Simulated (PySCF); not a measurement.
# C₅H₁₄N₂: a tour of settings, part 2 of 3

PySCF 2.14.0. Atoms count from 0.

## Step 4: TDDFT and polarisability: BLYP/def2-SVPD

Job settings and geometry (Å):

```
{"job": {"kind": "uv", "xc": "BLYP", "basis": "def2-SVPD", "nstates": 3, "ntriplets": 5, "tda": false, "scf": {"guess": "sap"}}, "charge": 0, "multiplicity": 1}
C     -2.316350    -0.388302    -0.367366
C     -0.864886    -0.830521    -0.514155
C      0.035160    -0.382989     0.642278
C      0.079834     1.141497     0.835120
N      0.559935     1.849085    -0.345390
C      1.444788    -0.964170     0.464234
N      1.995704    -0.620714    -0.835467
H     -2.715006    -0.702819     0.595479
H     -2.924174    -0.835488    -1.150862
H     -2.417824     0.692090    -0.440867
H     -0.831317    -1.920987    -0.553584
H     -0.446294    -0.466080    -1.451596
H     -0.370724    -0.794371     1.574944
H      0.776656     1.364642     1.650007
H     -0.917173     1.483517     1.158949
H     -0.095281     1.728062    -1.110544
H      0.627118     2.842628    -0.150734
H      2.070448    -0.616841     1.306203
H      1.391061    -2.057499     0.524544
H      1.937376     0.388640    -0.950856
H      2.972027    -0.892437    -0.880807
```

Method: TDDFT BLYP/def2-SVPD, vertical, gas phase, core orbitals frozen in the response.

What it wrote:

```text
final grid: 153232 points
cycle   1  E = -274.4295802366  dE =  2.956e+01  |g| = 8.874e+00  |ddm| = 9.402e+02
cycle   2  E = -253.1424389592  dE =  2.129e+01  |g| = 1.205e+01  |ddm| = 9.507e+02
cycle   3  E = -300.4532781250  dE = -4.731e+01  |g| = 5.574e+00  |ddm| = 2.077e+02
cycle   4  E = -304.7009670036  dE = -4.248e+00  |g| = 3.817e+00  |ddm| = 1.715e+01
cycle   5  E = -307.9009821979  dE = -3.200e+00  |g| = 8.250e-01  |ddm| = 9.128e+00
cycle   6  E = -307.8955298901  dE =  5.452e-03  |g| = 8.776e-01  |ddm| = 4.196e+00
cycle   7  E = -308.0748145402  dE = -1.793e-01  |g| = 1.028e-01  |ddm| = 1.965e+00
cycle   8  E = -308.0766048930  dE = -1.790e-03  |g| = 6.073e-02  |ddm| = 4.038e-01
cycle   9  E = -308.0774296807  dE = -8.248e-04  |g| = 1.573e-02  |ddm| = 2.430e-01
cycle  10  E = -308.0774880189  dE = -5.834e-05  |g| = 4.210e-03  |ddm| = 5.539e-02
cycle  11  E = -308.0774914078  dE = -3.389e-06  |g| = 1.827e-03  |ddm| = 9.823e-03
cycle  12  E = -308.0774921450  dE = -7.372e-07  |g| = 3.309e-04  |ddm| = 4.624e-03
cycle  13  E = -308.0774921720  dE = -2.696e-08  |g| = 7.099e-05  |ddm| = 1.031e-03
cycle  14  E = -308.0774921729  dE = -9.527e-10  |g| = 3.626e-05  |ddm| = 1.745e-04
cycle  15  E = -308.0774921733  dE = -3.178e-10  |g| = 5.545e-06  |ddm| = 7.443e-05
converged SCF energy = -308.0774921733

Static polarisability (au): isotropic 83.158, principal 77.675 82.049 89.749

Singlet excitations
state   eV       nm        f      main configurations
  1   4.5766    270.9   0.00074   H->L 1.00
  2   5.2159    237.7   0.00955   H->L+1 0.99
  3   5.3755    230.6   0.00415   H-1->L 0.99

Triplet excitations (Tamm-Dancoff, eV): 4.5420 5.1452 5.2206 5.3634 5.5052
```

Wall time 2 min (1 thread of Intel Xeon Platinum 8259CL at 2.50GHz, shared host); peak memory 0.88 GiB.

The orbitals next to the gap, with their largest atomic shares:

| orbital | eV | atoms |
| --- | --- | --- |
| HOMO−3 | -7.59 | C1 15 %, C2 15 %, C5 11 % |
| HOMO−2 | -7.43 | C2 22 %, C1 21 %, C0 11 % |
| HOMO−1 | -5.51 | N4 52 %, C3 12 %, H14 7 % |
| HOMO | -4.76 | N6 60 %, C5 12 %, H17 6 % |
| LUMO | -0.19 | H16 12 %, C3 12 %, C0 10 % |
| LUMO+1 | 0.44 | H17 11 %, H12 11 %, C5 11 % |
| LUMO+2 | 0.65 | C0 17 %, H16 11 %, H7 11 % |

With each of the 3 states as a Gaussian band of 0.4 eV half-width at 1/e, the curve within the window shown has maxima at 235 nm (ε 540) L/(mol cm). Beyond the last state computed it falls off for lack of states. The curve at chosen wavelengths:

nm, ε (L/mol/cm) and a bar:
```
      218        199 ###########
      222        306 #################
      225        387 ######################
      229        478 ###########################
      233        530 ##############################
      237        534 ##############################
      240        506 ############################
      244        441 #########################
      248        358 ####################
      251        295 #################
      255        219 ############
      259        158 #########
      263        113 ######
      266         89 #####
      270         65 ####
      274         49 ###
      278         38 ##
      281         32 ##
      285         25 #
      289         19 #
      292         16 #
      296         12 
      300          9 
      304          6 
      307          5 
      311          3
```

Ground-state properties from the same run:

| property | computed |
| --- | --- |
| dipole moment (D) | 1.73 |
| polarisability (Å³) | 12.32 |
| HOMO–LUMO gap (eV) | 4.57 |
| −ε(HOMO) (eV) | 4.76 |

## Step 5: Indirect couplings: CAM-B3LYP/pcSseg-0 in water

Settings changed since step 4:

```diff
@@ -1,2 +1,2 @@
-{"job": {"kind": "uv", "xc": "BLYP", "basis": "def2-SVPD", "nstates": 3, "ntriplets": 5, "tda": false, "scf": {"guess": "sap"}}, "charge": 0, "multiplicity": 1}
+{"job": {"kind": "j", "xc": "CAM-B3LYP", "basis": "pcSseg-0", "solvent": "water"}, "charge": 0, "multiplicity": 1}
 C     -2.316350    -0.388302    -0.367366
```

Method: CAM-B3LYP/pcSseg-0 indirect spin-spin coupling, non-relativistic, IEF-PCM water.

What it wrote:

```text
coarse grid: 16240 points
cycle   1  E = -307.5771200909  dE =  7.423e-01  |g| = 3.650e-01  |ddm| = 4.102e+00
cycle   2  E = -307.5913126338  dE = -1.419e-02  |g| = 3.140e-01  |ddm| = 7.026e-01
cycle   3  E = -307.6111998805  dE = -1.989e-02  |g| = 3.102e-02  |ddm| = 3.190e-01
cycle   4  E = -307.6114162492  dE = -2.164e-04  |g| = 1.140e-02  |ddm| = 4.678e-02
cycle   5  E = -307.6114484992  dE = -3.225e-05  |g| = 2.067e-03  |ddm| = 1.538e-02
cycle   6  E = -307.6114503607  dE = -1.861e-06  |g| = 4.330e-04  |ddm| = 5.958e-03
final grid: 153232 points
cycle   7  E = -307.5816891333  dE = -2.354e-05  |g| = 3.656e-03  |ddm| = 2.594e-02
cycle   8  E = -307.5816903526  dE = -1.219e-06  |g| = 3.141e-03  |ddm| = 8.824e-03
cycle   9  E = -307.5816926238  dE = -2.271e-06  |g| = 1.710e-04  |ddm| = 3.221e-03
cycle  10  E = -307.5816926326  dE = -8.826e-09  |g| = 1.317e-04  |ddm| = 6.086e-04
cycle  11  E = -307.5816926364  dE = -3.856e-09  |g| = 1.175e-05  |ddm| = 1.556e-04
cycle  12  E = -307.5816926365  dE = -7.526e-11  |g| = 3.609e-06  |ddm| = 5.341e-05
converged SCF energy = -307.5816926365

Indirect spin-spin couplings (Hz)
  i      j    bonds     total        FC       PSO       DSO        SD
  0 C    1 C    1     72.954    72.673     0.077     0.204         -
  0 C    2 C    2     -2.174    -2.053    -0.154     0.033         -
  0 C    3 C    3      2.538     2.562    -0.054     0.030         -
  0 C    5 C    3      6.749     6.786     0.017    -0.053         -
  0 C    6 N    4     -0.254    -0.260    -0.010     0.016    -0.001
  0 C    7 H    1    133.469   131.073     1.620     0.776         -
  0 C    8 H    1    135.170   132.787     1.647     0.736         -
  0 C    9 H    1    133.920   131.509     1.612     0.800         -
  0 C   10 H    2     -6.597    -6.616     0.138    -0.120         -
  0 C   11 H    2     -5.483    -5.522     0.143    -0.105         -
  0 C   12 H    3      2.614     2.529     0.013     0.072         -
  0 C   14 H    4      0.339     0.157    -0.101     0.284         -
  0 C   15 H    5      0.166     0.014    -0.097     0.248         -
  0 C   17 H    4      0.462     0.599     0.152    -0.289         -
  0 C   18 H    4     -0.318    -0.232     0.099    -0.185         -
  0 C   20 H    5     -0.222    -0.048     0.139    -0.313         -
  1 C    2 C    1     72.476    72.620    -0.419     0.276         -
  1 C    3 C    2     -3.417    -3.417    -0.041     0.041         -
  1 C    4 N    3     -2.435    -2.447     0.021    -0.011     0.002
  1 C    5 C    2     -2.254    -2.179    -0.122     0.048         -
  1 C    6 N    3     -4.597    -4.636     0.060    -0.018    -0.003
  1 C    7 H    2     -6.562    -6.639     0.167    -0.089         -
  1 C    8 H    2     -5.327    -5.389     0.171    -0.109         -
  1 C    9 H    2     -6.198    -6.299     0.184    -0.084         -
  1 C   10 H    1    134.849   132.275     1.497     1.077         -
  1 C   11 H    1    136.942   134.443     1.363     1.136         -
  1 C   12 H    2     -6.903    -6.980     0.042     0.036         -
  1 C   13 H    3      6.589     6.779     0.184    -0.374         -
  1 C   14 H    3      1.456     1.377     0.023     0.056         -
  1 C   17 H    3      5.517     5.708     0.180    -0.371         -
  1 C   18 H    3      1.618     1.495     0.015     0.108         -
  1 C   19 H    4     -0.212    -0.233    -0.053     0.074         -
  1 C   20 H    4      0.294     0.530     0.118    -0.354         -
  2 C    3 C    1     76.301    76.391    -0.371     0.281         -
  2 C    4 N    2     -1.750    -1.711    -0.010    -0.015    -0.014
  2 C    5 C    1     74.561    74.592    -0.310     0.279         -
  2 C    6 N    2     -0.969    -0.941    -0.014    -0.016     0.002
  2 C    7 H    3      3.012     2.922    -0.068     0.158         -
  2 C    8 H    3      9.550     9.767     0.118    -0.334         -
  2 C    9 H    3      1.381     1.374    -0.055     0.063         -
  2 C   10 H    2     -6.112    -6.220     0.017     0.091         -
  2 C   11 H    2     -6.971    -7.205     0.119     0.115         -
  2 C   12 H    1    132.230   129.521     1.423     1.286         -
  2 C   13 H    2     -6.159    -6.280     0.041     0.080         -
  2 C   14 H    2     -4.059    -4.146    -0.002     0.090         -
  2 C   15 H    3      0.947     0.859    -0.003     0.090         -
  2 C   16 H    3      8.547     8.860     0.155    -0.469         -
  2 C   17 H    2     -4.104    -4.215     0.032     0.079         -
  2 C   18 H    2     -6.125    -6.219     0.035     0.058         -
  2 C   19 H    3      2.193     2.066    -0.096     0.223         -
  2 C   20 H    3      8.622     8.935     0.165    -0.479         -
  3 C    4 N    1    -16.906   -15.819    -0.293    -0.095    -0.700
  3 C    5 C    2     -3.500    -3.350    -0.197     0.047         -
  3 C    6 N    3      0.016     0.013    -0.002    -0.003     0.008
  3 C    9 H    4      0.412     0.226    -0.122     0.309         -
  3 C   10 H    3      7.316     7.499     0.181    -0.364         -
  3 C   11 H    3      2.404     2.343    -0.011     0.073         -
  3 C   12 H    2     -5.029    -5.119    -0.007     0.096         -
  3 C   13 H    1    144.455   142.358     0.998     1.099         -
  3 C   14 H    1    141.294   139.141     1.049     1.105         -
  3 C   15 H    2     -4.575    -4.599     0.220    -0.196         -
  3 C   16 H    2     -3.396    -3.306     0.180    -0.270         -
  3 C   17 H    3      3.647     3.556    -0.091     0.182         -
  3 C   18 H    3      8.891     9.107     0.145    -0.361         -
  3 C   19 H    4      0.240     0.061    -0.137     0.317         -
  3 C   20 H    4     -0.572    -0.368     0.119    -0.323         -
  4 N    5 C    3      0.231     0.229    -0.002    -0.007     0.010
  4 N    6 N    4      4.766     4.795    -0.019     0.007    -0.018
  4 N   10 H    4      0.173     0.104    -0.061     0.118     0.012
  4 N   12 H    3     -5.115    -5.235    -0.041     0.166    -0.005
  4 N   13 H    2     -1.181    -1.079    -0.151     0.034     0.015
  4 N   14 H    2      0.599     0.534    -0.051     0.079     0.037
  4 N   15 H    1    -65.560   -62.753    -2.598    -0.416     0.208
  4 N   16 H    1    -68.319   -65.525    -2.626    -0.379     0.211
  4 N   17 H    4      0.152     0.140    -0.008     0.013     0.007
  4 N   19 H    5      3.100     3.298     0.169    -0.327    -0.039
  4 N   20 H    5     -0.273    -0.293    -0.038     0.095    -0.036
  5 C    6 N    1    -17.513   -16.533    -0.223    -0.094    -0.664
  5 C    7 H    4     -0.308    -0.225     0.085    -0.167         -
  5 C    9 H    4     -0.412    -0.300     0.114    -0.226         -
  5 C   10 H    3      2.619     2.496    -0.062     0.185         -
  5 C   11 H    3      1.775     1.724    -0.055     0.106         -
  5 C   12 H    2     -5.842    -5.891    -0.017     0.066         -
  5 C   13 H    3      3.512     3.414    -0.083     0.182         -
  5 C   14 H    3      8.470     8.682     0.140    -0.352         -
  5 C   15 H    4     -0.167    -0.071     0.062    -0.158         -
  5 C   16 H    4     -0.584    -0.372     0.123    -0.336         -
  5 C   17 H    1    138.588   136.406     1.087     1.095         -
  5 C   18 H    1    143.968   141.833     1.049     1.086         -
  5 C   19 H    2     -5.501    -5.445     0.077    -0.133         -
  5 C   20 H    2     -3.280    -3.168     0.166    -0.278         -
  6 N    7 H    5     -0.196    -0.246    -0.045     0.090     0.005
  6 N   12 H    3     -3.938    -4.049    -0.057     0.169    -0.001
  6 N   15 H    5      0.362     0.361     0.000    -0.021     0.021
  6 N   17 H    2      0.439     0.400    -0.075     0.086     0.028
  6 N   18 H    2     -1.556    -1.471    -0.154     0.043     0.027
  6 N   19 H    1    -66.754   -64.558    -2.044    -0.433     0.281
  6 N   20 H    1    -63.777   -60.567    -3.021    -0.391     0.203
  7 H    8 H    2    -12.507   -11.175     1.020    -2.353         -
  7 H    9 H    2    -12.138   -10.924     0.936    -2.150         -
  7 H   10 H    3      1.769     2.110     0.059    -0.400         -
  7 H   11 H    3      8.170     9.711     1.004    -2.544         -
  7 H   12 H    4      0.610    -0.226    -0.795     1.631         -
  7 H   13 H    5     -0.400     0.011     0.339    -0.750         -
  7 H   14 H    5      0.546     0.010    -0.526     1.062         -
  7 H   15 H    6     -0.292    -0.001     0.210    -0.501         -
  7 H   16 H    6     -0.625    -0.010     0.405    -1.019         -
  7 H   17 H    5     -0.276     0.125     0.409    -0.811         -
  7 H   19 H    6     -0.502    -0.000     0.428    -0.929         -
  7 H   20 H    6     -0.568     0.108     0.511    -1.187         -
  8 H    9 H    2    -12.562   -11.300     0.991    -2.253         -
  8 H   10 H    3      3.101     3.270    -0.081    -0.089         -
  8 H   11 H    3      1.521     1.800     0.032    -0.311         -
  8 H   12 H    4     -1.008    -0.270     0.519    -1.256         -
  8 H   13 H    5     -0.855    -0.052     0.640    -1.443         -
  8 H   14 H    5     -0.531    -0.007     0.357    -0.880         -
  8 H   16 H    6     -0.665    -0.013     0.417    -1.069         -
  8 H   17 H    5     -0.303     0.348     0.587    -1.238         -
  8 H   18 H    5     -0.363     0.011     0.346    -0.720         -
  8 H   19 H    6     -0.370     0.001     0.310    -0.681         -
  8 H   20 H    6     -0.587     0.018     0.438    -1.044         -
  9 H   10 H    3      8.163     9.738     1.004    -2.579         -
  9 H   11 H    3      3.216     3.337    -0.094    -0.028         -
  9 H   12 H    4     -0.548    -0.189     0.164    -0.524         -
  9 H   13 H    5     -0.514    -0.010     0.398    -0.903         -
  9 H   14 H    5      1.157    -0.199    -1.165     2.520         -
  9 H   15 H    6      1.366    -0.013    -1.023     2.402         -
  9 H   16 H    6     -0.177    -0.009    -0.019    -0.149         -
  9 H   17 H    5     -0.544    -0.017     0.507    -1.035         -
  9 H   18 H    5     -0.538     0.051     0.527    -1.116         -
  9 H   20 H    6     -0.662     0.010     0.475    -1.146         -
 10 H   11 H    2    -12.614   -11.943     0.701    -1.372         -
 10 H   12 H    3      2.598     2.568    -0.095     0.125         -
 10 H   13 H    4     -0.753     0.094     0.789    -1.637         -
 10 H   14 H    4     -1.212    -0.433     0.637    -1.417         -
 10 H   15 H    5     -0.510    -0.072     0.391    -0.829         -
 10 H   16 H    5     -1.068    -0.058     0.720    -1.729         -
 10 H   17 H    4     -0.765    -0.031     0.619    -1.353         -
 10 H   18 H    4      0.775    -0.182    -0.836     1.792         -
 10 H   19 H    5     -0.587     0.051     0.368    -1.006         -
 10 H   20 H    5     -0.681     0.032     0.400    -1.112         -
 11 H   12 H    3      6.597     8.007     1.019    -2.429         -
 11 H   13 H    4     -1.293    -0.442     0.637    -1.488         -
 11 H   14 H    4     -0.604    -0.184     0.237    -0.657         -
 11 H   15 H    5      1.646    -0.230    -1.439     3.315         -
 11 H   16 H    5     -0.793    -0.000     0.391    -1.184         -
 11 H   17 H    4     -1.376    -0.517     0.656    -1.515         -
 11 H   18 H    4     -0.537    -0.250     0.150    -0.437         -
 11 H   19 H    5      0.930     0.022    -0.828     1.736         -
 11 H   20 H    5     -0.887    -0.033     0.403    -1.258         -
 12 H   13 H    3      1.869     1.801    -0.087     0.155         -
 12 H   14 H    3      2.312     2.058    -0.274     0.528         -
 12 H   15 H    4     -1.273    -0.358     0.657    -1.573         -
 12 H   16 H    4     -0.386     0.663     0.803    -1.851         -
 12 H   17 H    3      1.285     1.236    -0.070     0.119         -
 12 H   18 H    3      3.051     2.889    -0.190     0.353         -
 12 H   19 H    4     -1.282    -0.310     0.695    -1.667         -
 12 H   20 H    4     -0.429     0.647     0.827    -1.903         -
 13 H   14 H    2    -11.386   -10.624     0.738    -1.500         -
 13 H   15 H    3      8.052    10.165     1.196    -3.308         -
 13 H   16 H    3      1.706     1.970    -0.033    -0.230         -
 13 H   17 H    4      0.888    -0.218    -0.963     2.069         -
 13 H   18 H    4     -0.529     0.137     0.546    -1.213         -
 13 H   19 H    5      0.277     0.023    -0.282     0.536         -
 13 H   20 H    5     -0.481     0.087     0.303    -0.872         -
 14 H   15 H    3      1.510     1.876    -0.059    -0.307         -
 14 H   16 H    3      0.547     1.021     0.080    -0.554         -
 14 H   17 H    4     -0.609     0.032     0.529    -1.170         -
 14 H   18 H    4      0.384     1.197     0.765    -1.578         -
 14 H   19 H    5     -0.685    -0.074     0.492    -1.103         -
 14 H   20 H    5     -0.744     0.249     0.713    -1.706         -
 15 H   16 H    2     -9.189    -7.453     1.903    -3.639         -
 15 H   17 H    5     -0.867    -0.013     0.538    -1.392         -
 15 H   18 H    5     -0.750     0.003     0.560    -1.312         -
 15 H   19 H    6      0.996     0.160    -0.593     1.430         -
 15 H   20 H    6     -0.851     0.020     0.473    -1.343         -
 16 H   17 H    5     -0.550     0.038     0.313    -0.901         -
 16 H   18 H    5     -0.859     0.169     0.717    -1.745         -
 16 H   19 H    6     -0.449    -0.096     0.156    -0.509         -
 16 H   20 H    6     -0.733     0.145     0.478    -1.356         -
 17 H   18 H    2    -10.126    -9.323     0.781    -1.584         -
 17 H   19 H    3      0.160     0.675     0.017    -0.532         -
 17 H   20 H    3      1.885     2.164    -0.011    -0.268         -
 18 H   19 H    3      7.398     9.478     1.155    -3.235         -
 18 H   20 H    3      0.399     0.933     0.183    -0.718         -
 19 H   20 H    2     -8.845    -7.111     1.780    -3.514         -
```

It took 38 s on 1 thread of Intel Xeon Platinum 8259CL at 2.50GHz, shared host; peak memory 0.74 GiB.

The basis is not made for couplings: without tight functions at the nuclei these values are rough.

This run: J(C3,H14) 142.6 Hz, J(C3,H13) 141.5 Hz, J(C1,H10) 135.9 Hz (means over like pairs).

[end of part 2 of 3]
